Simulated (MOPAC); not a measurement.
**CH7BN2 (SMILES CB(N)N): PM6-DH2**

What is the adiabatic ionisation energy of CH7BN2 at PM6-DH2? 

The results are computed with MOPAC 23.2.5.

3 further runs of the same task are left out: 1 that didn't finish, 2 set aside as unsound or not needed.

### Step 1. The structure to begin with

CH7BN2 has 11 atoms, charge 0, and is taken as a singlet. As SMILES, `CB(N)N`. All atoms were displaced at random from a relaxed shape. The run starts from this shape.

Bond lengths: C1–B2 1.587 Å, B2–N3 1.394 Å, B2–N4 1.412 Å, C1–H5 1.096 Å, C1–H6 1.088 Å, C1–H7 1.096 Å, N3–H8 1.025 Å, N3–H9 1.010 Å, N4–H10 1.016 Å, N4–H11 1.021 Å. Some angles: C1–B2–N3 119.5°, C1–B2–N4 120.1°, N3–B2–N4 120.3°, B2–C1–H5 110.7°, B2–C1–H6 112.8°, B2–C1–H7 111.1°, B2–N3–H8 125.4°, B2–N3–H9 122.4°, B2–N4–H10 122.5°, B2–N4–H11 126.6°.

### Step 2. A geometry optimisation at PM6-DH2

Input file run.mop:

```
PM6-DH2 GNORM=0.01 DISP SINGLET MULLIK CYCLES=300 BONDS EF THREADS=1 AUX(PRECISION=6)
CH7BN2 optimise

C     -0.700267     1.168533    -0.154388
B      0.085430    -0.198643     0.028050
N      0.165293    -0.781139     1.291537
N      0.766038    -0.774635    -1.066284
H     -1.112353     1.245374    -1.166585
H     -1.528138     1.275960     0.542614
H     -0.036622     2.027800    -0.002234
H      0.688736    -1.631654     1.521370
H     -0.307324    -0.395239     2.096764
H      0.748421    -0.366758    -1.997184
H      1.324361    -1.629492    -1.054678
```

Command:

```
$ mopac run.mop
```

run.out:

```text
MOPAC v23.2.5
PM6-DH2 CALCULATION RESULTS

 *  PM6-DH2    - CORRECT DISPERSION AND HYDROGEN BOND TERMS USING PM6-DH2
 *  SINGLET    - SPIN STATE DEFINED AS A SINGLET
 *  EF         - USE EF ROUTINE FOR MINIMUM SEARCH
 *  THREADS=1  - MULTI-THREADING NOT USED
 *  CYCLES=    - DO A MAXIMUM OF 300 STEPS
 *  GNORM      - EXIT WHEN GRADIENT NORM DROPS BELOW 0.010
 *  AUX        - OUTPUT AUXILIARY INFORMATION
 *  DISP       - PRINT DISPERSION AND HYDROGEN BOND ENERGIES
 *  BONDS      - FINAL BOND-ORDER MATRIX TO BE PRINTED
 *  MULLIK     - THE MULLIKEN ANALYSIS TO BE PERFORMED
PM6-DH2 GNORM=0.01 DISP SINGLET MULLIK CYCLES=300 BONDS EF THREADS=1 AUX(PRECISION=6)
 CH7BN2 optimise

   ATOM   CHEMICAL          X               Y               Z
  NUMBER   SYMBOL      (ANGSTROMS)     (ANGSTROMS)     (ANGSTROMS)

     1       C         -0.70026700  *   1.16853300  *  -0.15438800  *
     2       B          0.08543000  *  -0.19864300  *   0.02805000  *
     3       N          0.16529300  *  -0.78113900  *   1.29153700  *
     4       N          0.76603800  *  -0.77463500  *  -1.06628400  *
     5       H         -1.11235300  *   1.24537400  *  -1.16658500  *
     6       H         -1.52813800  *   1.27596000  *   0.54261400  *
     7       H         -0.03662200  *   2.02780000  *  -0.00223400  *
     8       H          0.68873600  *  -1.63165400  *   1.52137000  *
     9       H         -0.30732400  *  -0.39523900  *   2.09676400  *
    10       H          0.74842100  *  -0.36675800  *  -1.99718400  *
    11       H          1.32436100  *  -1.62949200  *  -1.05467800  *

          CARTESIAN COORDINATES

    NO.       ATOM           X           Y           Z

     1         C         -0.7003      1.1685     -0.1544
     2         B          0.0854     -0.1986      0.0281
     3         N          0.1653     -0.7811      1.2915
     4         N          0.7660     -0.7746     -1.0663
     5         H         -1.1124      1.2454     -1.1666
     6         H         -1.5281      1.2760      0.5426
     7         H         -0.0366      2.0278     -0.0022
     8         H          0.6887     -1.6317      1.5214
     9         H         -0.3073     -0.3952      2.0968
    10         H          0.7484     -0.3668     -1.9972
    11         H          1.3244     -1.6295     -1.0547

           Empirical Formula: C H7 N2 B  =    11 atoms

      MOLECULAR POINT GROUP   :   C1

 SINGLET STATE CALCULATION

      RHF CALCULATION, NO. OF DOUBLY OCCUPIED LEVELS = 12

          Geometry optimization using EF

          DIAGONAL MATRIX USED AS START HESSIAN

 CYCLE:     1 TIME:   0.000 TIME LEFT:  2.00D  GRAD.:    93.103 HEAT: -48.13383
 CYCLE:     2 TIME:   0.008 TIME LEFT:  2.00D  GRAD.:    22.586 HEAT: -50.36137
 CYCLE:     3 TIME:   0.000 TIME LEFT:  2.00D  GRAD.:    29.754 HEAT: -50.38412
 CYCLE:     4 TIME:   0.000 TIME LEFT:  2.00D  GRAD.:    12.783 HEAT: -50.58886
 CYCLE:     5 TIME:   0.008 TIME LEFT:  2.00D  GRAD.:     5.848 HEAT: -50.65182
 CYCLE:     6 TIME:   0.000 TIME LEFT:  2.00D  GRAD.:     5.223 HEAT: -50.68821
 CYCLE:     7 TIME:   0.000 TIME LEFT:  2.00D  GRAD.:     5.880 HEAT: -50.70204
 CYCLE:     8 TIME:   0.000 TIME LEFT:  2.00D  GRAD.:     3.424 HEAT: -50.71423
 CYCLE:     9 TIME:   0.008 TIME LEFT:  2.00D  GRAD.:     3.063 HEAT: -50.71788
 CYCLE:    10 TIME:   0.000 TIME LEFT:  2.00D  GRAD.:     1.703 HEAT: -50.72148
 CYCLE:    11 TIME:   0.000 TIME LEFT:  2.00D  GRAD.:     1.573 HEAT: -50.72376
 CYCLE:    12 TIME:   0.000 TIME LEFT:  2.00D  GRAD.:     1.418 HEAT: -50.72504
 CYCLE:    13 TIME:   0.000 TIME LEFT:  2.00D  GRAD.:     1.137 HEAT: -50.72638
 CYCLE:    14 TIME:   0.008 TIME LEFT:  2.00D  GRAD.:     0.876 HEAT: -50.72751
 CYCLE:    15 TIME:   0.000 TIME LEFT:  2.00D  GRAD.:     0.771 HEAT: -50.72910
 CYCLE:    16 TIME:   0.000 TIME LEFT:  2.00D  GRAD.:     0.629 HEAT: -50.73032
 CYCLE:    17 TIME:   0.000 TIME LEFT:  2.00D  GRAD.:     0.415 HEAT: -50.73072
 CYCLE:    18 TIME:   0.000 TIME LEFT:  2.00D  GRAD.:     0.468 HEAT: -50.73111
 CYCLE:    19 TIME:   0.008 TIME LEFT:  2.00D  GRAD.:     0.516 HEAT: -50.73154
 CYCLE:    20 TIME:   0.000 TIME LEFT:  2.00D  GRAD.:     0.420 HEAT: -50.73188
 CYCLE:    21 TIME:   0.000 TIME LEFT:  2.00D  GRAD.:     0.408 HEAT: -50.73226
 CYCLE:    22 TIME:   0.000 TIME LEFT:  2.00D  GRAD.:     0.451 HEAT: -50.73258
 CYCLE:    23 TIME:   0.008 TIME LEFT:  2.00D  GRAD.:     0.638 HEAT: -50.73349
 CYCLE:    24 TIME:   0.000 TIME LEFT:  2.00D  GRAD.:     0.454 HEAT: -50.73381
 CYCLE:    25 TIME:   0.000 TIME LEFT:  2.00D  GRAD.:     0.852 HEAT: -50.73434
 CYCLE:    26 TIME:   0.008 TIME LEFT:  2.00D  GRAD.:     0.664 HEAT: -50.73467
 CYCLE:    27 TIME:   0.000 TIME LEFT:  2.00D  GRAD.:     1.270 HEAT: -50.73688
 CYCLE:    28 TIME:   0.000 TIME LEFT:  2.00D  GRAD.:     2.241 HEAT: -50.74142
 CYCLE:    29 TIME:   0.000 TIME LEFT:  2.00D  GRAD.:     2.509 HEAT: -50.75474
 CYCLE:    30 TIME:   0.000 TIME LEFT:  2.00D  GRAD.:     4.151 HEAT: -50.81650
 CYCLE:    31 TIME:   0.008 TIME LEFT:  2.00D  GRAD.:     5.845 HEAT: -50.89409
 CYCLE:    32 TIME:   0.000 TIME LEFT:  2.00D  GRAD.:     2.285 HEAT: -50.90598
 CYCLE:    33 TIME:   0.000 TIME LEFT:  2.00D  GRAD.:     1.022 HEAT: -50.90989
 CYCLE:    34 TIME:   0.000 TIME LEFT:  2.00D  GRAD.:     0.601 HEAT: -50.91082
 CYCLE:    35 TIME:   0.008 TIME LEFT:  2.00D  GRAD.:     0.579 HEAT: -50.91129
 CYCLE:    36 TIME:   0.000 TIME LEFT:  2.00D  GRAD.:     0.692 HEAT: -50.91184
 CYCLE:    37 TIME:   0.000 TIME LEFT:  2.00D  GRAD.:     0.297 HEAT: -50.91216
 CYCLE:    38 TIME:   0.000 TIME LEFT:  2.00D  GRAD.:     0.215 HEAT: -50.91232
 CYCLE:    39 TIME:   0.000 TIME LEFT:  2.00D  GRAD.:     0.209 HEAT: -50.91259
 CYCLE:    40 TIME:   0.008 TIME LEFT:  2.00D  GRAD.:     0.168 HEAT: -50.91268
 CYCLE:    41 TIME:   0.000 TIME LEFT:  2.00D  GRAD.:     0.092 HEAT: -50.91274
 CYCLE:    42 TIME:   0.000 TIME LEFT:  2.00D  GRAD.:     0.070 HEAT: -50.91275
 CYCLE:    43 TIME:   0.000 TIME LEFT:  2.00D  GRAD.:     0.065 HEAT: -50.91276
 CYCLE:    44 TIME:   0.008 TIME LEFT:  2.00D  GRAD.:     0.078 HEAT: -50.91278
 CYCLE:    45 TIME:   0.000 TIME LEFT:  2.00D  GRAD.:     0.076 HEAT: -50.91280
 CYCLE:    46 TIME:   0.000 TIME LEFT:  2.00D  GRAD.:     0.063 HEAT: -50.91284
 CYCLE:    47 TIME:   0.000 TIME LEFT:  2.00D  GRAD.:     0.046 HEAT: -50.91284
 CYCLE:    48 TIME:   0.000 TIME LEFT:  2.00D  GRAD.:     0.039 HEAT: -50.91285
 CYCLE:    49 TIME:   0.008 TIME LEFT:  2.00D  GRAD.:     0.039 HEAT: -50.91285
 CYCLE:    50 TIME:   0.000 TIME LEFT:  2.00D  GRAD.:     0.049 HEAT: -50.91286
 CYCLE:    51 TIME:   0.000 TIME LEFT:  2.00D  GRAD.:     0.041 HEAT: -50.91287
 CYCLE:    52 TIME:   0.000 TIME LEFT:  2.00D  GRAD.:     0.025 HEAT: -50.91287
 CYCLE:    53 TIME:   0.008 TIME LEFT:  2.00D  GRAD.:     0.022 HEAT: -50.91288
 CYCLE:    54 TIME:   0.000 TIME LEFT:  2.00D  GRAD.:     0.025 HEAT: -50.91288
 CYCLE:    55 TIME:   0.000 TIME LEFT:  2.00D  GRAD.:     0.024 HEAT: -50.91288
 CYCLE:    56 TIME:   0.000 TIME LEFT:  2.00D  GRAD.:     0.026 HEAT: -50.91288
 CYCLE:    57 TIME:   0.008 TIME LEFT:  2.00D  GRAD.:     0.038 HEAT: -50.91286
 CYCLE:    58 TIME:   0.000 TIME LEFT:  2.00D  GRAD.:     0.041 HEAT: -50.91285
 CYCLE:    59 TIME:   0.000 TIME LEFT:  2.00D  GRAD.:     0.085 HEAT: -50.91271
 CYCLE:    60 TIME:   0.000 TIME LEFT:  2.00D  GRAD.:     0.078 HEAT: -50.91271
 CYCLE:    61 TIME:   0.000 TIME LEFT:  2.00D  GRAD.:     0.113 HEAT: -50.91277
 CYCLE:    62 TIME:   0.008 TIME LEFT:  2.00D  GRAD.:     0.064 HEAT: -50.91276
 CYCLE:    63 TIME:   0.000 TIME LEFT:  2.00D  GRAD.:     0.064 HEAT: -50.91275
 CYCLE:    64 TIME:   0.000 TIME LEFT:  2.00D  GRAD.:     0.066 HEAT: -50.91280

 HEAT OF FORMATION IS ESSENTIALLY STATIONARY

 -------------------------------------------------------------------------------
 PM6-DH2 GNORM=0.01 DISP SINGLET MULLIK CYCLES=300 BONDS EF THREADS=1 AUX(PRECISION=6)
 CH7BN2 optimise

     GEOMETRY OPTIMISED USING EIGENVECTOR FOLLOWING (EF).
     SCF FIELD WAS ACHIEVED

                              PM6-DH2 CALCULATION

          FINAL HEAT OF FORMATION =        -50.91280 KCAL/MOL =    -213.01915 KJ/MOL

          TOTAL ENERGY            =     -14631.14400 KCAL/MOL = ELECTRONIC ENERGY + CORE-CORE REPULSION
          ENERGY OF ATOMS         =      14580.73801 KCAL/MOL
                              SUM =        -50.40599 KCAL/MOL
          DISPERSION ENERGY       =         -0.50681 KCAL/MOL
                              SUM =        -50.91280 KCAL/MOL = FINAL HEAT OF FORMATION

          TOTAL ENERGY            =       -634.46645 EV
          ELECTRONIC ENERGY       =      -2136.69534 EV
          CORE-CORE REPULSION     =       1502.22889 EV
          COSMO AREA              =        104.87 SQUARE ANGSTROMS
          COSMO VOLUME            =         88.15 CUBIC ANGSTROMS

          GRADIENT NORM           =          0.06552          =       0.01976 PER ATOM
          IONIZATION POTENTIAL    =          9.015320 EV
          HOMO LUMO ENERGIES (EV) =         -9.015  2.315
          NO. OF FILLED LEVELS    =         12
          MOLECULAR WEIGHT        =         57.8897         POINT GROUP:  C1

          MOLECULAR DIMENSIONS (Angstroms)

            Atom       Atom       Distance
            H    11    H     6     4.31218
            H     8    H     5     3.76127
            H     7    H     5     1.53965

          SCF CALCULATIONS        =         71

          WALL-CLOCK TIME         =      0.125 SECONDS
          COMPUTATION TIME        =      0.064 SECONDS

   ATOM   CHEMICAL          X               Y               Z
  NUMBER   SYMBOL      (ANGSTROMS)     (ANGSTROMS)     (ANGSTROMS)

     1       C         -0.70640307  *   1.17355494  *  -0.16645010  *
     2       B          0.10253469  *  -0.18522721  *   0.02810326  *
     3       N          0.22932747  *  -0.75403187  *   1.34302182  *
     4       N          0.70965565  *  -0.81978292  *  -1.11120595  *
     5       H         -1.08096713  *   1.26119286  *  -1.18487916  *
     6       H         -1.55214085  *   1.22681224  *   0.51636546  *
     7       H         -0.03648129  *   2.00929804  *   0.03886109  *
     8       H          0.57780945  *  -1.67545571  *   1.47891867  *
     9       H         -0.36413549  *  -0.42733154  *   2.07171698  *
    10       H          0.79930079  *  -0.30709471  *  -1.95941393  *
    11       H          1.37033478  *  -1.55544884  *  -1.00450264  *

                             CARTESIAN COORDINATES

   1    C       -0.706403071     1.173554945    -0.166450100
   2    B        0.102534693    -0.185227208     0.028103263
   3    N        0.229327465    -0.754031869     1.343021823
   4    N        0.709655655    -0.819782923    -1.111205953
   5    H       -1.080967134     1.261192855    -1.184879161
   6    H       -1.552140850     1.226812238     0.516365462
   7    H       -0.036481292     2.009298043     0.038861087
   8    H        0.577809449    -1.675455706     1.478918670
   9    H       -0.364135488    -0.427331541     2.071716978
  10    H        0.799300794    -0.307094708    -1.959413933
  11    H        1.370334781    -1.555448844    -1.004502638

           Empirical Formula: C H7 N2 B  =    11 atoms

      MOLECULAR POINT GROUP   :   C1

                  EIGENVALUES
 -30.51248 -29.83574 -24.23941 -17.79692 -16.90055 -16.70104 -14.34335 -13.49592
 -12.74556 -11.16561 -10.75407  -9.01532   2.31527   2.51984   3.99351   4.38139
   6.06850   6.35637   6.46011   6.72396   7.39543   7.60967   7.77839

              NET ATOMIC CHARGES AND DIPOLE CONTRIBUTIONS

  ATOM NO.   TYPE          CHARGE      No. of ELECS.   s-Pop       p-Pop
    1          C          -0.547036        4.5470     1.08771     3.45933
    2          B           0.227796        2.7722     0.94547     1.82674
    3          N          -0.528742        5.5287     1.46721     4.06154
    4          N          -0.528425        5.5284     1.46801     4.06041
    5          H           0.148147        0.8519     0.85185
    6          H           0.146136        0.8539     0.85386
    7          H           0.153354        0.8466     0.84665
    8          H           0.227733        0.7723     0.77227
    9          H           0.236834        0.7632     0.76317
   10          H           0.236776        0.7632     0.76322
   11          H           0.227427        0.7726     0.77257
 DIPOLE           X         Y         Z       TOTAL
 POINT-CHG.     0.323    -0.419     0.074     0.534
 HYBRID         0.177    -0.265     0.051     0.323
 SUM            0.500    -0.684     0.125     0.857

          ATOMIC ORBITAL ELECTRON POPULATIONS

     Atom    s        px        py        pz
    1  C   1.08771   1.14920   1.14758   1.16255
    2  B   0.94547   0.54500   0.64542   0.63631
    3  N   1.46721   1.55784   1.29477   1.20892
    4  N   1.46801   1.50977   1.34298   1.20766
    5  H   0.85185
    6  H   0.85386
    7  H   0.84665
    8  H   0.77227
    9  H   0.76317
   10  H   0.76322
   11  H   0.77257

          BONDING CONTRIBUTION OF EACH M.O.

  1.5052  1.5179  2.0330  1.9890  1.9792  2.0304  1.9854  1.9242  1.9201  1.9549
  1.0854  0.4874 -1.4795 -2.1005 -1.7938 -1.8402 -1.8548 -1.9274 -1.9515 -1.8405
 -1.9000 -1.8522 -1.8716

            (VALENCIES)   BOND ORDERS

     1  C     (3.921)     2  B 0.983     6  H 0.967     5  H 0.967     7  H 0.959     3  N 0.012     4  N 0.011
                         11  H 0.011     8  H 0.011

     2  B     (3.489)     3  N 1.224     4  N 1.224     1  C 0.983     8  H 0.011    11  H 0.010

     3  N     (3.143)     2  B 1.224     8  H 0.920     9  H 0.919     4  N 0.050     1  C 0.012

     4  N     (3.142)     2  B 1.224    11  H 0.921    10  H 0.919     3  N 0.050     1  C 0.011

     5  H     (0.978)     1  C 0.967

     6  H     (0.979)     1  C 0.967

     7  H     (0.976)     1  C 0.959

     8  H     (0.948)     3  N 0.920     1  C 0.011     2  B 0.011

     9  H     (0.944)     3  N 0.919

    10  H     (0.944)     4  N 0.919

    11  H     (0.948)     4  N 0.921     1  C 0.011     2  B 0.010

           MULLIKEN POPULATION ANALYSIS

        MULLIKEN POPULATIONS AND CHARGES

      NO.  ATOM   POPULATION      CHARGE
        1    C     4.703446     -0.703446
        2    B     2.563596      0.436404
        3    N     5.728825     -0.728825
        4    N     5.728311     -0.728311
        5    H     0.813253      0.186747
        6    H     0.815736      0.184264
        7    H     0.808689      0.191311
        8    H     0.714651      0.285349
        9    H     0.704182      0.295818
       10    H     0.704305      0.295695
       11    H     0.715006      0.284994

          Chemical-Potential Equalization

          Energy                    =                  NaN   kcal/mol
          Pot(1)                    =                  NaN   eV
          Dipole correction(1)      =                  NaN   au

 *                    *
 * JOB ENDED NORMALLY *
 *                    *

 TOTAL JOB TIME:             0.12 SECONDS

 == MOPAC DONE ==
```

Wall time 0.16 s (1 thread of AMD EPYC 9R45 (Zen 5), shared host).

Steps, from the record of the run:

```tsv
step	energy from the first frame kept (eV)	largest force (eV/Å)
0	0.0000	2.7489
3	-0.1065	0.3067
6	-0.1114	0.1410
9	-0.1122	0.0333
12	-0.1124	0.0211
15	-0.1126	0.0144
18	-0.1126	0.0125
21	-0.1127	0.0102
24	-0.1128	0.0185
27	-0.1131	0.0518
30	-0.1197	0.1465
33	-0.1204	0.0135
36	-0.1205	0.0055
39	-0.1205	0.0040
42	-0.1205	0.0013
45	-0.1205	0.0015
48	-0.1205	0.0011
51	-0.1205	0.0006
54	-0.1205	0.0006
57	-0.1205	0.0010
60	-0.1205	0.0020
63	-0.1205	0.0011
```

After the run. Bond lengths: C1–B2 1.593 Å, B2–N3 1.438 Å, B2–N4 1.438 Å, C1–H5 1.089 Å, C1–H6 1.088 Å, C1–H7 1.091 Å, N3–H8 0.994 Å, N3–H9 0.995 Å, N4–H10 0.995 Å, N4–H11 0.995 Å. Some angles: C1–B2–N3 119.6°, C1–B2–N4 119.6°, N3–B2–N4 120.8°, B2–C1–H5 111.0°, B2–C1–H6 111.1°, B2–C1–H7 108.6°, B2–N3–H8 121.5°, B2–N3–H9 119.2°, B2–N4–H10 119.1°, B2–N4–H11 121.4°.

(Part 1 of 2 ends here.)
